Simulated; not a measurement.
**Monolayer WSO (1T type, a generated structure): simulated STM**

Aim: relax monolayer WSO (1T type, a generated structure), then simulate its STM images at several biases.

Computed with an electronic-structure code (DFT PBE+D3(BJ), scalar-relativistic, plane waves, PAW, unless a step's input says otherwise).

### Step 1. The starting structure

The structure is trigonal, space group P3m1 (No. 156). The conventional cell has a = 3.345 Å, b = 3.345 Å, c = 19.837 Å, α = 90.00°, β = 90.00°, γ = 120.00°. Around W (site symmetry 3m) lie 3 S at 2.40 Å and 3 O at 2.40 Å. O (site symmetry 3m) has 3 W at 2.40 Å as nearest neighbours. S (site symmetry 3m) has 3 W at 2.40 Å as nearest neighbours.

As a file:

```cif
data_structure
_symmetry_space_group_name_H-M 'P 1'
_symmetry_Int_Tables_number 1
_cell_length_a 3.3454
_cell_length_b 3.3454
_cell_length_c 19.8374
_cell_angle_alpha 90.000
_cell_angle_beta 90.000
_cell_angle_gamma 120.000
_cell_volume 192.27
loop_
_atom_site_label
_atom_site_type_symbol
_atom_site_fract_x
_atom_site_fract_y
_atom_site_fract_z
_atom_site_occupancy
W1 W 0.00000 0.00000 0.50000 1
O1 O 0.33333 0.66667 0.57152 1
S1 S 0.66667 0.33333 0.42848 1
```

Free-standing sheet.

### Step 2. Relaxing the sheet and its cell in the plane

The input, input.yaml:

```yaml
crystal:
  lattice:
    - [3.34537152, 0.0, 0.0]
    - [-1.67268576, 2.89717672, 0.0]
    - [0.0, 0.0, 19.8374139754]
  atoms:
    - { symbol: W, position: [0.0, 0.0, 0.5] }
    - { symbol: O, position: [0.33333333, 0.66666667, 0.5715167304] }
    - { symbol: S, position: [0.66666667, 0.33333333, 0.4284832696] }
basis:
  ecutwfc: 420
  fft_grid_basis: typed
kpoints:
  mp_grid: { grid: [12, 12, 1] }
hamiltonian:
  xc: pbe
  dispersion: d3bj
scf:
  occupations: { method: gaussian, width: 0.05 }
output:
  forces: true
  eigenvalues: true
  stress: true
efield:
  axis: 3
  dipole_correction: true
  ramp_width: 0.04
relax:
  adjacent_minimum: "off"
  f_tol: 0.02
  max_steps: 60
  cell: { fix: [c, alpha, beta], stress_tol: 0.05 }
```

Started as:

```console
$ dft run input.yaml --threads 1 --pin off --max-ram 2211MiB --backend cpu --events-out ev --progress --plain --runs-dir out
```

Output (excerpt; [...] marks lines left out):

```text
Warning: RAYON_NUM_THREADS=1 ignored (pool sized by the plan → 1); use --threads N
[...]
Pseudopotentials: kind: paw
Pseudopotential: W, paw, valence charge 14, recommended cutoff 420 eV (normal), W.paw
Pseudopotential: O, paw, valence charge 6, recommended cutoff 420 eV (normal), O.paw
Pseudopotential: S, paw, valence charge 6, recommended cutoff 420 eV (normal), S.paw
Functional definition: PBE
[...]
Crystal: 3 atoms, lattice volume = 192.267 Å³
Basis set: ecut = 420 eV, 3811 PW (Γ), exchange–correlation on 48×48×270 points (8 copies of the dense FFT grid, shifted against one another)
Bands: 17, of which v1, the nominal top of the filled ones, is band 13 counted from 1 (12 counted from 0)
Symmetry: 6 space group operations
Space group: P3m1 (ITA 156), of the structure as read, at distance tolerance 5.8e-5 Å
k-points: 19 of 144 (time reversal used)
[...]
SCF iter   1: F=—  HF=-11853.714974 eV  |F-HF|=—  |Δ(HF+E_count)|=         —  Δρ=5.23e-3  dr2=8.77e-2  ethr=1.77e-3  p=-0.140 e·Å  D=-1.32e-1 V/Å  ΔV_dip=2.62 eV  dr2_dipole=4.10e-3  V_vac-E_F(+/−)=7.78/5.16 eV  ⟨swp⟩=8.8  Hψ=2121  notcnv=0
[...]
relax step   1: F+E_penalty+E_count = -11853.70778824 eV  Δ(F+E_penalty+E_count) = +0.000e0 eV  max|allowed force component| = 4.381e0 eV/Å  Δτ_max = 0.0000 Å  P = -5.972 GPa  Ω = 192.267 Å³  fix = [c, alpha, beta]  reactions: c -4.528 GPa  (7 SCF iters, dr2 threshold 1.00e-7 eV, accepted)
[...]
Fermi energy:    -0.298869 eV
Dipole field:    D = -0.050838 V/Å  (p = -0.043982 e·Å, saw-weighted, corrected)
Work function:   Φ+ = 5.7807 eV   Φ− = 4.7724 eV
Levels:          The Fermi level and band energies are counted from a zero that moves with the ramp; work functions are not
[...]
--- Forces (eV/Å), atoms counted from 1 ---
  atom   1  W      0.00000000    -0.00000000     0.00137404
  atom   2  O      0.00000000    -0.00000000     0.00019702
  atom   3  S      0.00000000    -0.00000000    -0.00156731
[...]
--- Stress (GPa, compression-positive) ---
        0.003274      -0.000000       0.000000
        0.000000       0.003274      -0.000000
        0.000000      -0.000000      -0.001729
  P = ⅓ Tr σ = 0.0016 GPa (0.016 kbar)
--- Band table (eV; the first three rows and the last of 19) ---
  k-point 0: bands = ["-75.4621", "-39.7040", "-39.5110", "-39.5110", "-20.2581", "-15.5101", "-7.9436", "-6.2393", "-6.2393", "-4.4515", "-1.2969", "-1.2969", "-0.7180", "-0.7180", "-0.5453", "3.4417", "3.6696"]
[...]
--- Relaxed structure (8 steps of the walk, 8 accepted, 2 SCFs on fresh bases) ---
  F+E_penalty+E_count = -11855.45783368 eV   max|allowed force component| = 1.569e-3 eV/Å   (the final SCF, on the basis selected at the relaxed cell)
  cell:  # Å, volume = 156.5463 Å³
    - [3.018655506105216, 1.6670174038490505e-32, 8.359554061310304e-82]
    - [-1.509327753052608, 2.6142323535608885, -1.8003057628032847e-81]
    - [4.957055849046676e-81, -9.465012532657592e-81, 19.8374139754]
  atoms:
    - { symbol: W, position: [7.973858011236252e-18, 2.2782451460674985e-18, 0.5089908635994559] }
    - { symbol: O, position: [0.33333333333333337, 0.6666666666666667, 0.5659259215407361] }
    - { symbol: S, position: [0.6666666666666666, 0.33333333333333337, 0.42508321485980793] }
```

Run time: 65 s. Hardware: 1 thread of Arm Neoverse V1, shared host; peak memory 0.39 GiB.

The steps of the relaxation:

```csv
step,E - E(step 1) (eV/cell),largest force component (eV/Å)
1,0.0000,4.3811
2,-1.2441,1.2970
3,-1.6283,1.3826
4,-1.7467,0.0206
5,-1.7555,0.0882
6,-1.7561,0.0744
7,-1.7561,0.0025
8,-1.7499,0.0038
9,-1.7503,0.0016
10,-1.7500,0.0016
```

Step 1 is the start. Steps 8, 10 each repeat the geometry before them on a plane-wave basis chosen anew, so the energy can jump there without any move.


|  | before | after | change |
| --- | --- | --- | --- |
| a (Å) | 3.345 | 3.019 | -9.8 % |
| b (Å) | 3.345 | 3.019 | -9.8 % |
| γ (°) | 120.00 | 120.00 | -0.0 % |
| thickness between outer atoms (Å) | 2.837 | 2.794 | -1.5 % |

A dipole layer in the vacuum cancels the field that periodic copies would set up if the slab's two faces differ.

From the log: work function 5.78 eV (top face), 4.77 eV (bottom face); dipole along +c -0.044 e·Å per cell.

### Step 3. The cell for the images

Clean surface before relaxation. Layers, bottom to top:

```
plane  atoms per cell  height over the lowest (Å)
    1               S                        0.00
    2               W                        1.66
    3               O                        2.79
```

### Step 4. Relaxing the atoms

The input, input.yaml:

```yaml
crystal:
  lattice:
    - [3.0186555061, 0.0, 0.0]
    - [-1.5093277531, 2.6142323536, 0.0]
    - [0.0, 0.0, 19.7939550778]
  atoms:
    - { symbol: W, position: [0.0, 0.0, 0.5135159054] }
    - { symbol: O, position: [0.3333333333, 0.6666666667, 0.5705759679] }
    - { symbol: S, position: [0.6666666667, 0.3333333333, 0.4294240321] }
basis:
  ecutwfc: 420
  fft_grid_basis: typed
kpoints:
  mp_grid: { grid: [12, 12, 1] }
hamiltonian:
  xc: pbe
  dispersion: d3bj
scf:
  occupations: { method: gaussian, width: 0.05 }
output:
  forces: true
  eigenvalues: true
efield:
  axis: 3
  dipole_correction: true
  ramp_width: 0.04
relax:
  adjacent_minimum: "off"
  f_tol: 0.04
  max_steps: 40
```

Started as:

```console
$ dft run input.yaml --threads 1 --pin off --max-ram 2211MiB --backend cpu --events-out ev --progress --plain --runs-dir out
```

Output (excerpt; [...] marks lines left out):

```text
Warning: RAYON_NUM_THREADS=1 ignored (pool sized by the plan → 1); use --threads N
[...]
[... 5 set-up lines as earlier in the session ...]
[...]
Crystal: 3 atoms, lattice volume = 156.203 Å³
Basis set: ecut = 420 eV, 3019 PW (Γ), exchange–correlation on 48×48×270 points (8 copies of the dense FFT grid, shifted against one another)
Bands: 17, of which v1, the nominal top of the filled ones, is band 13 counted from 1 (12 counted from 0)
[... 1 set-up line as earlier in the session ...]
Space group: P3m1 (ITA 156), of the structure as read, at distance tolerance 5.4e-5 Å
k-points: 19 of 144 (time reversal used)
[...]
Work function:   Φ+ = 5.7808 eV   Φ− = 4.7723 eV
Levels:          The Fermi level and band energies are counted from a zero that moves with the ramp; work functions are not
[...]
--- Forces (eV/Å), atoms counted from 1 ---
  atom   1  W     -0.00000000     0.00000000     0.00136355
  atom   2  O      0.00000000     0.00000000     0.00021198
  atom   3  S      0.00000000     0.00000000    -0.00157712
[...]
--- Band table (eV; the first three rows and the last of 19) ---
  k-point 0: bands = ["-75.4466", "-39.6885", "-39.4955", "-39.4955", "-20.2426", "-15.4946", "-7.9282", "-6.2238", "-6.2238", "-4.4360", "-1.2814", "-1.2814", "-0.7025", "-0.7025", "-0.5298", "3.4572", "3.6850"]
[...]
--- Relaxed structure (2 steps of the walk, 2 accepted, 0 SCFs on fresh bases) ---
  F+E_penalty+E_count = -11855.45781687 eV   max|allowed force component| = 1.577e-3 eV/Å
  atoms:
    - { symbol: W, position: [0.0, 0.0, 0.5135159054] }
    - { symbol: O, position: [0.33333333333333337, 0.6666666666666666, 0.5705759679] }
    - { symbol: S, position: [0.6666666666666666, 0.3333333333333333, 0.4294240321] }
```

It took 9.9 s on 1 thread of Arm Neoverse V1, shared host; peak memory 0.37 GiB.

Step by step:

| step | E - E(step 1) (eV/cell) | largest force component (eV/Å) |
| --- | --- | --- |
| 1 | 0.0000 | 0.0017 |
| 2 | 0.0000 | 0.0016 |

Step 1 is the start.

This gives work function 5.78 eV (top face), 4.77 eV (bottom face); dipole along +c -0.044 e·Å per cell.

(Part 1 of 2 ends here.)
